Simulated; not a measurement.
# TaB2Mo: the cost of one run

Program: an electronic-structure code. Level of theory: DFT PBE, scalar-relativistic, plane waves, PAW. These are calculated values, not measurements.

## Step 1: The structure to begin with

It takes space group Amm2 (No. 38, orthorhombic). The conventional cell has a = 3.122 Å, b = 3.223 Å, c = 8.569 Å, α = 90.00°, β = 90.00°, γ = 90.00°. Around Ta (site symmetry mm2) lie 7 B at 2.37 to 2.52 Å. B (site symmetry mm2) is surrounded by 2 B at 1.86 Å and 4 Ta at 2.37 Å and 3 Mo at 2.37 to 2.55 Å. B (site symmetry mm2) has 2 B at 1.86 Å and 4 Mo at 2.36 Å and 3 Ta at 2.39 to 2.52 Å as nearest neighbours. Mo (site symmetry mm2) has 7 B at 2.36 to 2.55 Å as nearest neighbours.

Coordinates:

```
CELL_PARAMETERS angstrom
3.12205 0.00000 0.00000
0.00000 1.61160 4.28445
0.00000 -1.61160 4.28445
ATOMIC_POSITIONS crystal
Ta 0.00000 0.14600 0.14600
B 0.50000 0.55863 0.55863
B 0.00000 0.43972 0.43972
Mo 0.50000 0.85565 0.85565
```

Source of the structure: the Materials Project (structure only).

(A quick probe on a coarse mesh, which set the mesh and smearing, is not shown.)

## Step 3: Full relaxation

input.yaml reads:

```yaml
crystal:
  lattice:
    - [3.12204691, 0.0, 0.0]
    - [0.0, 1.61160444, 4.28445378]
    - [0.0, -1.61160444, 4.28445378]
  atoms:
    - { symbol: Ta, position: [0.0, 0.14599676, 0.14599676] }
    - { symbol: B, position: [0.5, 0.55863209, 0.55863209] }
    - { symbol: B, position: [0.0, 0.43971801, 0.43971801] }
    - { symbol: Mo, position: [0.5, 0.85565314, 0.85565314] }
basis:
  ecutwfc: 420
kpoints:
  mp_grid: { grid: [14, 14, 14] }
hamiltonian:
  xc: pbe
scf:
  occupations: { method: gaussian, width: 0.1 }
output:
  forces: true
  stress: true
  eigenvalues: true
relax:
  adjacent_minimum: "off"
  f_tol: 0.01
  max_steps: 80
  cell: { stress_tol: 0.05 }
```

On the command line:

```
$ dft run input.yaml --threads 2 --pin off --max-ram 4096MiB --backend cpu --events-out ev --progress --plain --runs-dir out
```

What time and memory should one allow on 2 threads of Intel Xeon Platinum 8259CL at 2.50GHz (Skylake/Cascade Lake), shared host?

About 98 s, with a peak of 0.79 GiB.
